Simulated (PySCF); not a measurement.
**GaSe at other levels of theory**

Aim: see what other levels and later steps give for GaSe.

The runs use PySCF 2.14.0; method and basis as typed in the scripts.

9 further runs of the same task are left out: 9 that didn't finish.

## (1) Starting geometry

GaSe: 2 atoms, charge 0, spin multiplicity 2.

Bond lengths: Ga1–Se2 2.320 Å.

## (2) The base run

Input file input.py:

```python
from pyscf import gto, scf, mcscf

mol = gto.M(
    atom='Ga 0 0 0; Se 0 0 2.32',
    basis='sbkjc',
    ecp={'Ga': 'sbkjc', 'Se': 'sbkjc'},
    charge=0,
    spin=1,
    verbose=4,
)
mf = scf.ROHF(mol)
mf = mf.newton()
mf.kernel()
mc = mcscf.CASSCF(mf, 5, 7)
mc.kernel()
mc.analyze()
mf.dip_moment()
print('orbital energies (hartree):', mf.mo_energy[..., max(0, mol.nelec[1]-3):mol.nelec[0]+3].round(4))
```

Command:

```bash
$ OMP_NUM_THREADS=1 python input.py
```

Standard output:

```text
[lines on the frontier levels of each cycle are left out]
PySCF version 2.14.0

[INPUT] verbose = 4
[INPUT] num. atoms = 2
[INPUT] num. electrons = 27
[INPUT] charge = 0
[INPUT] spin (= nelec alpha-beta = 2S) = 1
[INPUT] symmetry False subgroup None
[INPUT] Mole.unit = angstrom
[INPUT] Symbol           X                Y                Z      unit          X                Y                Z       unit  Magmom
[INPUT]  1 Ga     0.000000000000   0.000000000000   0.000000000000 AA    0.000000000000   0.000000000000   0.000000000000 Bohr   0.0
[INPUT]  2 Se     0.000000000000   0.000000000000   2.320000000000 AA    0.000000000000   0.000000000000   4.384164608991 Bohr   0.0

nuclear repulsion = 28.7397967999655
number of shells = 15
number of NR pGTOs = 82
number of NR cGTOs = 39
basis = sbkjc
ecp = {'Ga': 'sbkjc', 'Se': 'sbkjc'}

******** <class 'pyscf.soscf.newton_ah.SecondOrderROHF'> ********
method = SecondOrderROHF
initial guess = minao
damping factor = 0
level_shift factor = 0
DIIS = <class 'pyscf.scf.diis.CDIIS'>
diis_start_cycle = 1
diis_space = 8
diis_damp = 0
SCF conv_tol = 1e-09
SCF conv_tol_grad = None
SCF max_cycles = 50
direct_scf = True
direct_scf_tol = 1e-13
num. doubly occ = 13  num. singly occ = 1
******** <class 'pyscf.scf.rohf.ROHF'> Newton solver flags ********
SCF tol = 1e-09
conv_tol_grad = None
max. SCF cycles = 50
direct_scf = True
direct_scf_tol = 1e-13
max_cycle_inner = 12
max_stepsize = 0.05
ah_start_tol = 1e+09
ah_level_shift = 0
ah_conv_tol = 1e-12
ah_lindep = 1e-14
ah_start_cycle = 1
ah_max_cycle = 40
ah_grad_trust_region = 2.5
kf_interval = 4
kf_trust_region = 5
canonicalization = True
Set conv_tol_grad to 3.16228e-05

Initial guess E= -222.934008183005  |g|= 14.3861
macro= 0  E= -251.336618227996  delta_E= -28.4026  |g|= 11.8476  3 KF 15 JK
macro= 1  E= -260.777933197229  delta_E= -9.44131  |g|= 3.42441  3 KF 15 JK
macro= 2  E= -263.161911147561  delta_E= -2.38398  |g|= 1.34677  3 KF 15 JK
macro= 3  E= -264.928588596228  delta_E= -1.76668  |g|= 1.44957  3 KF 15 JK
macro= 4  E= -265.673356668343  delta_E= -0.744768  |g|= 0.310997  3 KF 17 JK
macro= 5  E= -266.009882944608  delta_E= -0.336526  |g|= 0.565028  3 KF 16 JK
macro= 6  E= -266.296054016533  delta_E= -0.286171  |g|= 0.217532  3 KF 18 JK
macro= 7  E= -266.320040406596  delta_E= -0.0239864  |g|= 0.0419169  4 KF 22 JK
macro= 8  E= -266.323002196498  delta_E= -0.00296179  |g|= 0.00600736  4 KF 20 JK
macro= 9  E= -266.323660315196  delta_E= -0.000658119  |g|= 8.98037e-05  5 KF 29 JK
macro= 10  E= -266.323660315429  delta_E= -2.32831e-10  |g|= 1.54516e-05  1 KF 5 JK
Canonicalize SCF orbitals
macro X = 11  E=-266.323660315429  |g|= 1.54516e-05  total 36 KF 199 JK
converged SCF energy = -266.323660315429

******** <class 'pyscf.mcscf.mc1step.CASSCF'> ********
CAS (4e+3e, 5o), ncore = 10, nvir = 24
max_cycle_macro = 50
max_cycle_micro = 4
conv_tol = 1e-07
conv_tol_grad = None
orbital rotation max_stepsize = 0.02
orbital rotation threshold for CI restart = 0.01
augmented hessian ah_max_cycle = 30
augmented hessian ah_conv_tol = 1e-12
augmented hessian ah_linear dependence = 1e-14
augmented hessian ah_level shift = 1e-08
augmented hessian ah_start_tol = 2.5
augmented hessian ah_start_cycle = 3
augmented hessian ah_grad_trust_region = 3
kf_trust_region = 3
kf_interval = 4
ci_response_space = 4
ci_grad_trust_region = 3
with_dep4 0
natorb = False
canonicalization = True
sorting_mo_energy = False
ao2mo_level = 2
internal_rotation = False
******** <class 'pyscf.fci.direct_spin1.FCISolver'> ********
max. cycles = 50
conv_tol = 1e-08
davidson only = False
linear dependence = 1e-12
level shift = 0.001
max iter space = 12
nroots = 1
pspace_size = 400
spin = None
CASCI E = -266.330191460395  S^2 = 0.7500000
Set conv_tol_grad to 0.000316228
macro iter   1 ( 21 JK    4 micro), CASSCF E = -266.338168887962  dE = -7.97742757e-03  S^2 = 0.7500000
               |grad[o]|=0.0168  |grad[c]|=0.0128  |ddm|=0.0392  |maxRot[o]|=0.304
macro iter   2 ( 21 JK    4 micro), CASSCF E = -266.338299294929  dE = -1.30406967e-04  S^2 = 0.7500000
               |grad[o]|=0.00936  |grad[c]|=0.0151  |ddm|=0.003  |maxRot[o]|=0.148
macro iter   3 (  7 JK    2 micro), CASSCF E = -266.338382016187  dE = -8.27212580e-05  S^2 = 0.7500000
               |grad[o]|=0.00603  |grad[c]|=0.000628  |ddm|=0.000342  |maxRot[o]|=0.068
macro iter   4 ( 17 JK    4 micro), CASSCF E = -266.338328219868  dE =  5.37963198e-05  S^2 = 0.7500000
               |grad[o]|=0.00411  |grad[c]|=0.0185  |ddm|=0.00115  |maxRot[o]|=0.115
macro iter   5 ( 17 JK    4 micro), CASSCF E = -266.338320883742  dE =  7.33612546e-06  S^2 = 0.7500000
               |grad[o]|=0.00472  |grad[c]|=0.00148  |ddm|=0.000215  |maxRot[o]|=0.0319
macro iter   6 ( 25 JK    4 micro), CASSCF E = -266.338331970169  dE = -1.10864268e-05  S^2 = 0.7500000
               |grad[o]|=0.00407  |grad[c]|=0.000214  |ddm|=4.26e-05  |maxRot[o]|=0.0188
macro iter   7 ( 21 JK    4 micro), CASSCF E = -266.338325933250  dE =  6.03691910e-06  S^2 = 0.7500000
               |grad[o]|=0.00369  |grad[c]|=0.000969  |ddm|=5.59e-05  |maxRot[o]|=0.0583
macro iter   8 ( 25 JK    4 micro), CASSCF E = -266.338333244552  dE = -7.31130206e-06  S^2 = 0.7500000
               |grad[o]|=0.00318  |grad[c]|=0.00037  |ddm|=3.74e-05  |maxRot[o]|=0.0144
macro iter   9 ( 21 JK    4 micro), CASSCF E = -266.338332635948  dE =  6.08603727e-07  S^2 = 0.7500000
               |grad[o]|=0.00292  |grad[c]|=0.000323  |ddm|=6.14e-05  |maxRot[o]|=0.014
macro iter  10 ( 25 JK    4 micro), CASSCF E = -266.338338538707  dE = -5.90275920e-06  S^2 = 0.7500000
               |grad[o]|=0.00225  |grad[c]|=0.000331  |ddm|=3.84e-05  |maxRot[o]|=0.0173
[... 48 lines of further cycles left out ...]
macro iter  35 (  7 JK    2 micro), CASSCF E = -266.338802523885  dE = -2.19359429e-05  S^2 = 0.7500000
               |grad[o]|=0.000418  |grad[c]|=0.00247  |ddm|=0.000318  |maxRot[o]|=0.0699
macro iter  36 (  7 JK    2 micro), CASSCF E = -266.338822948628  dE = -2.04247429e-05  S^2 = 0.7500000
               |grad[o]|=0.000421  |grad[c]|=0.00238  |ddm|=0.000308  |maxRot[o]|=0.0699
macro iter  37 (  7 JK    2 micro), CASSCF E = -266.338841407926  dE = -1.84592976e-05  S^2 = 0.7500000
               |grad[o]|=0.000416  |grad[c]|=0.00229  |ddm|=0.000292  |maxRot[o]|=0.0699
macro iter  38 (  7 JK    2 micro), CASSCF E = -266.338857466050  dE = -1.60581244e-05  S^2 = 0.7500000
               |grad[o]|=0.000401  |grad[c]|=0.0022  |ddm|=0.00025  |maxRot[o]|=0.0699
macro iter  39 (  7 JK    2 micro), CASSCF E = -266.338870721918  dE = -1.32558680e-05  S^2 = 0.7500000
               |grad[o]|=0.000372  |grad[c]|=0.00212  |ddm|=0.000242  |maxRot[o]|=0.0699
macro iter  40 (  7 JK    2 micro), CASSCF E = -266.338880830842  dE = -1.01089238e-05  S^2 = 0.7500000
               |grad[o]|=0.000329  |grad[c]|=0.00208  |ddm|=0.000218  |maxRot[o]|=0.0699
macro iter  41 (  7 JK    2 micro), CASSCF E = -266.338887511443  dE = -6.68060090e-06  S^2 = 0.7500000
               |grad[o]|=0.000268  |grad[c]|=0.00207  |ddm|=0.000196  |maxRot[o]|=0.0699
macro iter  42 (  7 JK    2 micro), CASSCF E = -266.338890534943  dE = -3.02349991e-06  S^2 = 0.7500000
               |grad[o]|=0.000185  |grad[c]|=0.00212  |ddm|=0.000173  |maxRot[o]|=0.0699
macro iter  43 (  3 JK    1 micro), CASSCF E = -266.338890704829  dE = -1.69886050e-07  S^2 = 0.7500000
               |grad[o]|=7.73e-05  |grad[c]|=0.000189  |ddm|=9.78e-05  |maxRot[o]|=0.0199
macro iter  44 (  1 JK    1 micro), CASSCF E = -266.338890705007  dE = -1.78488335e-10  S^2 = 0.7500000
               |grad[o]|=1.5e-05  |grad[c]|=9.67e-06  |ddm|=5.01e-06  |maxRot[o]|=    0
1-step CASSCF converged in  44 macro (468 JK 110 micro) steps
CASSCF canonicalization
Density matrix diagonal elements [1.97844181 1.99941374 1.96499557 1.00224067 0.05490821]
CASSCF energy = -266.338890705007
CASCI E = -266.338890705007  E(CI) = -9.98041286483340  S^2 = 0.7500000
Natural occ [1.9995294  1.99935468 1.94396712 1.00225145 0.05489734]
Natural orbital (expansion on meta-Lowdin AOs) in CAS space
               #1        #2        #3        #4        #5
0 Ga 3s         -0.01816   0.00795  -0.06401  -0.00000  -0.00000
0 Ga 4s          0.23250  -0.19260   0.87574   0.00000   0.00000
0 Ga 5s          0.09283  -0.00979   0.25250   0.00000   0.00000
0 Ga 6s          0.01885   0.00021   0.03156   0.00000   0.00000
0 Ga 3px        -0.00002   0.00002  -0.00000  -0.00679  -0.04164
0 Ga 3py         0.00001  -0.00001   0.00000  -0.01241  -0.07618
0 Ga 3pz        -0.04247   0.02039   0.02579   0.00000  -0.00000
0 Ga 4px         0.00060  -0.00054   0.00001   0.13703   0.36748
0 Ga 4py        -0.00033   0.00030  -0.00001   0.25056   0.67220
0 Ga 4pz         0.31221  -0.31165  -0.33613  -0.00000   0.00000
0 Ga 5px         0.00008  -0.00007   0.00000   0.01686   0.24952
0 Ga 5py        -0.00004   0.00004  -0.00000   0.03083   0.45645
0 Ga 5pz         0.15413  -0.02636  -0.10068  -0.00000   0.00000
0 Ga 6px         0.00004  -0.00003   0.00000   0.00721   0.09856
0 Ga 6py        -0.00002   0.00002  -0.00000   0.01318   0.18030
0 Ga 6pz         0.05667  -0.00956  -0.04158  -0.00000   0.00000
0 Ga 3dxy        0.05435  -0.00132   0.06475   0.00000  -0.00000
0 Ga 3dyz        0.00001  -0.00003   0.00000  -0.02885   0.03772
0 Ga 3dz^2      -0.07728   0.02747  -0.02675   0.00000   0.00000
0 Ga 3dxz       -0.00003   0.00005  -0.00000  -0.01578   0.02062
0 Ga 3dx2-y2    -0.03484   0.00085  -0.04152   0.00000  -0.00000
0 Ga 4dxy        0.01743  -0.00032   0.02298   0.00000   0.00000
0 Ga 4dyz       -0.00000  -0.00000   0.00000  -0.00536  -0.01843
0 Ga 4dz^2      -0.01647   0.00587  -0.01402   0.00000  -0.00000
0 Ga 4dxz        0.00000   0.00001  -0.00000  -0.00293  -0.01008
0 Ga 4dx2-y2    -0.01117   0.00021  -0.01474   0.00000   0.00000
0 Ga 5dxy        0.01275   0.00054   0.02526   0.00000   0.00000
0 Ga 5dyz       -0.00004   0.00003  -0.00000   0.02404  -0.12754
0 Ga 5dz^2       0.01735  -0.01468  -0.01534  -0.00000  -0.00000
0 Ga 5dxz        0.00007  -0.00006   0.00000   0.01315  -0.06972
0 Ga 5dx2-y2    -0.00817  -0.00035  -0.01620   0.00000   0.00000
1 Se 4s         -0.11444  -0.92622  -0.07637   0.00000  -0.00000
1 Se 5s         -0.08783  -0.04372  -0.04039   0.00000  -0.00000
1 Se 4px         0.00164  -0.00146   0.00000   0.45182  -0.10884
1 Se 4py        -0.00089   0.00080  -0.00001   0.82613  -0.19910
1 Se 4pz        -0.87573  -0.04198   0.13499   0.00001   0.00000
1 Se 5px         0.00035  -0.00031   0.00000   0.08069  -0.06403
1 Se 5py        -0.00019   0.00017  -0.00000   0.14754  -0.11714
1 Se 5pz        -0.10637  -0.04296   0.06565   0.00000   0.00000
<mo_coeff-mcscf|mo_coeff-hf>  1      1        0.99997999
<mo_coeff-mcscf|mo_coeff-hf>  2      3        0.99999874
<mo_coeff-mcscf|mo_coeff-hf>  3      2        0.99999855
<mo_coeff-mcscf|mo_coeff-hf>  4      4        0.99996966
<mo_coeff-mcscf|mo_coeff-hf>  5      6        0.99999980
<mo_coeff-mcscf|mo_coeff-hf>  6      7        0.97855567
<mo_coeff-mcscf|mo_coeff-hf>  7      9        0.99999947
<mo_coeff-mcscf|mo_coeff-hf>  8      8        0.99999860
<mo_coeff-mcscf|mo_coeff-hf>  9      5        0.97324220
<mo_coeff-mcscf|mo_coeff-hf>  10     12       0.99999594
<mo_coeff-mcscf|mo_coeff-hf>  11     10       0.61067118
<mo_coeff-mcscf|mo_coeff-hf>  11     11       0.77874870
<mo_coeff-mcscf|mo_coeff-hf>  12     10      -0.69469788
<mo_coeff-mcscf|mo_coeff-hf>  12     11       0.59299005
<mo_coeff-mcscf|mo_coeff-hf>  12     13      -0.40080101
<mo_coeff-mcscf|mo_coeff-hf>  13     13       0.90944595
<mo_coeff-mcscf|mo_coeff-hf>  14     14       0.99999882
<mo_coeff-mcscf|mo_coeff-hf>  15     15       0.89689514
<mo_coeff-mcscf|mo_coeff-hf>  16     16       0.99999657
<mo_coeff-mcscf|mo_coeff-hf>  17     17       0.99995649
<mo_coeff-mcscf|mo_coeff-hf>  18     18       0.99990077
<mo_coeff-mcscf|mo_coeff-hf>  19     19       0.80719452
<mo_coeff-mcscf|mo_coeff-hf>  19     22       0.46724608
<mo_coeff-mcscf|mo_coeff-hf>  20     20       0.99998633
<mo_coeff-mcscf|mo_coeff-hf>  21     19      -0.55903887
<mo_coeff-mcscf|mo_coeff-hf>  21     22       0.80128450
<mo_coeff-mcscf|mo_coeff-hf>  22     21       0.99983757
<mo_coeff-mcscf|mo_coeff-hf>  23     23       0.99998314
<mo_coeff-mcscf|mo_coeff-hf>  24     24       0.99990472
<mo_coeff-mcscf|mo_coeff-hf>  25     27       0.98382337
<mo_coeff-mcscf|mo_coeff-hf>  26     26       0.99994178
<mo_coeff-mcscf|mo_coeff-hf>  27     25       0.99999611
<mo_coeff-mcscf|mo_coeff-hf>  28     28       0.99999858
<mo_coeff-mcscf|mo_coeff-hf>  29     29       0.99998591
<mo_coeff-mcscf|mo_coeff-hf>  30     30       0.99970506
<mo_coeff-mcscf|mo_coeff-hf>  31     31       0.99999957
<mo_coeff-mcscf|mo_coeff-hf>  32     32       0.99999885
<mo_coeff-mcscf|mo_coeff-hf>  33     33       0.99999907
<mo_coeff-mcscf|mo_coeff-hf>  34     35       0.99999923
<mo_coeff-mcscf|mo_coeff-hf>  35     34       0.99997133
<mo_coeff-mcscf|mo_coeff-hf>  36     36       0.99999951
<mo_coeff-mcscf|mo_coeff-hf>  37     37       0.99999960
<mo_coeff-mcscf|mo_coeff-hf>  38     38       0.99997160
<mo_coeff-mcscf|mo_coeff-hf>  39     39       1.00000000
** Largest CI components **
  [alpha occ-orbitals] [beta occ-orbitals]            CI coefficient
  [0 1 2 3]            [0 1 2]                        -0.985604060428
  [0 1 3 4]            [0 1 4]                        -0.103200906201
 ** Mulliken pop on meta-lowdin orthogonal AOs  **
 ** Mulliken pop  **
pop of  0 Ga 3s           1.97369
pop of  0 Ga 4s           1.69893
pop of  0 Ga 5s           0.14763
pop of  0 Ga 6s           0.02766
pop of  0 Ga 3px          1.94975
pop of  0 Ga 3py          1.94986
pop of  0 Ga 3pz          1.95461
pop of  0 Ga 4px          0.20646
pop of  0 Ga 4py          0.14389
pop of  0 Ga 4pz          0.61433
pop of  0 Ga 5px          0.01137
pop of  0 Ga 5py          0.01781
pop of  0 Ga 5pz          0.07303
pop of  0 Ga 6px          0.04433
pop of  0 Ga 6py          0.04527
pop of  0 Ga 6pz          0.05237
pop of  0 Ga 3dxy         1.72165
pop of  0 Ga 3dyz         1.72224
pop of  0 Ga 3dz^2        1.72440
pop of  0 Ga 3dxz         1.72315
pop of  0 Ga 3dx2-y2      1.72205
pop of  0 Ga 4dxy         0.17931
pop of  0 Ga 4dyz         0.17862
pop of  0 Ga 4dz^2        0.17699
pop of  0 Ga 4dxz         0.17854
pop of  0 Ga 4dx2-y2      0.17927
pop of  0 Ga 5dxy         0.09892
pop of  0 Ga 5dyz         0.10118
pop of  0 Ga 5dz^2        0.09424
pop of  0 Ga 5dxz         0.10126
pop of  0 Ga 5dx2-y2      0.09863
pop of  1 Se 4s           1.75515
pop of  1 Se 5s           0.02265
pop of  1 Se 4px          1.50398
pop of  1 Se 4py          1.07558
pop of  1 Se 4pz          1.59261
pop of  1 Se 5px          0.06406
pop of  1 Se 5py          0.03979
pop of  1 Se 5pz          0.03473
 ** Mulliken atomic charges  **
charge of    0Ga =      0.08855
charge of    1Se =     -0.08855
Mulliken spin population analysis on meta-Lowdin AOs:
 ** Mulliken pop on meta-lowdin orthogonal AOs  **
 ** Mulliken pop  **
pop of  0 Ga 3s           0.00000
pop of  0 Ga 4s           0.00036
pop of  0 Ga 5s           0.00003
pop of  0 Ga 6s           0.00000
pop of  0 Ga 3px          0.00004
pop of  0 Ga 3py          0.00014
pop of  0 Ga 3pz         -0.00000
pop of  0 Ga 4px          0.01768
pop of  0 Ga 4py          0.05912
pop of  0 Ga 4pz         -0.00003
pop of  0 Ga 5px          0.00029
pop of  0 Ga 5py          0.00096
pop of  0 Ga 5pz         -0.00001
pop of  0 Ga 6px          0.00005
pop of  0 Ga 6py          0.00017
pop of  0 Ga 6pz         -0.00000
pop of  0 Ga 3dxy         0.00000
pop of  0 Ga 3dyz         0.00086
pop of  0 Ga 3dz^2        0.00000
pop of  0 Ga 3dxz         0.00026
pop of  0 Ga 3dx2-y2      0.00000
pop of  0 Ga 4dxy         0.00000
pop of  0 Ga 4dyz         0.00003
pop of  0 Ga 4dz^2        0.00000
pop of  0 Ga 4dxz         0.00001
pop of  0 Ga 4dx2-y2      0.00000
pop of  0 Ga 5dxy         0.00000
pop of  0 Ga 5dyz         0.00068
pop of  0 Ga 5dz^2       -0.00000
pop of  0 Ga 5dxz         0.00020
pop of  0 Ga 5dx2-y2      0.00000
pop of  1 Se 4s           0.00022
pop of  1 Se 5s           0.00000
pop of  1 Se 4px          0.20495
pop of  1 Se 4py          0.68520
pop of  1 Se 4pz         -0.00004
pop of  1 Se 5px          0.00664
pop of  1 Se 5py          0.02219
pop of  1 Se 5pz         -0.00001
 ** Mulliken atomic charges  **
charge of    0Ga =     20.91914
charge of    1Se =      5.08086
spop of 0 Ga 3s         0.00000
spop of 0 Ga 4s         0.00036
spop of 0 Ga 5s         0.00003
spop of 0 Ga 6s         0.00000
spop of 0 Ga 3px        0.00004
spop of 0 Ga 3py        0.00014
spop of 0 Ga 3pz       -0.00000
spop of 0 Ga 4px        0.01768
spop of 0 Ga 4py        0.05912
spop of 0 Ga 4pz       -0.00003
spop of 0 Ga 5px        0.00029
spop of 0 Ga 5py        0.00096
spop of 0 Ga 5pz       -0.00001
spop of 0 Ga 6px        0.00005
spop of 0 Ga 6py        0.00017
spop of 0 Ga 6pz       -0.00000
spop of 0 Ga 3dxy       0.00000
spop of 0 Ga 3dyz       0.00086
spop of 0 Ga 3dz^2      0.00000
spop of 0 Ga 3dxz       0.00026
spop of 0 Ga 3dx2-y2    0.00000
spop of 0 Ga 4dxy       0.00000
spop of 0 Ga 4dyz       0.00003
spop of 0 Ga 4dz^2      0.00000
spop of 0 Ga 4dxz       0.00001
spop of 0 Ga 4dx2-y2    0.00000
spop of 0 Ga 5dxy       0.00000
spop of 0 Ga 5dyz       0.00068
spop of 0 Ga 5dz^2     -0.00000
spop of 0 Ga 5dxz       0.00020
spop of 0 Ga 5dx2-y2    0.00000
spop of 1 Se 4s         0.00022
spop of 1 Se 5s         0.00000
spop of 1 Se 4px        0.20495
spop of 1 Se 4py        0.68520
spop of 1 Se 4pz       -0.00004
spop of 1 Se 5px        0.00664
spop of 1 Se 5py        0.02219
spop of 1 Se 5pz       -0.00001
Mulliken atomic spins:
spin of  0Ga =      0.08086
spin of  1Se =      0.91914
Dipole moment(X, Y, Z, Debye):  0.00012,  0.00018, -2.02889
orbital energies (hartree): [-0.494  -0.3492 -0.3069 -0.2069  0.0475  0.0481  0.1409]
```

It took 19 s on 1 thread of Arm Neoverse N1, shared host; peak memory 0.14 GiB.

In short: E(SCF) = -266.323660 Eh, 11 macro-iterations, E(CAS) − E(SCF) = -0.01523 Eh, μ = 2.03 D (of the SCF density).

The bond length is a typed value, not an optimised one.

Natural occupations of the active orbitals: 2.00, 2.00, 1.94, 1.00, 0.05. All lie within 0.1 of a whole number.

[end of part 1 of 4]
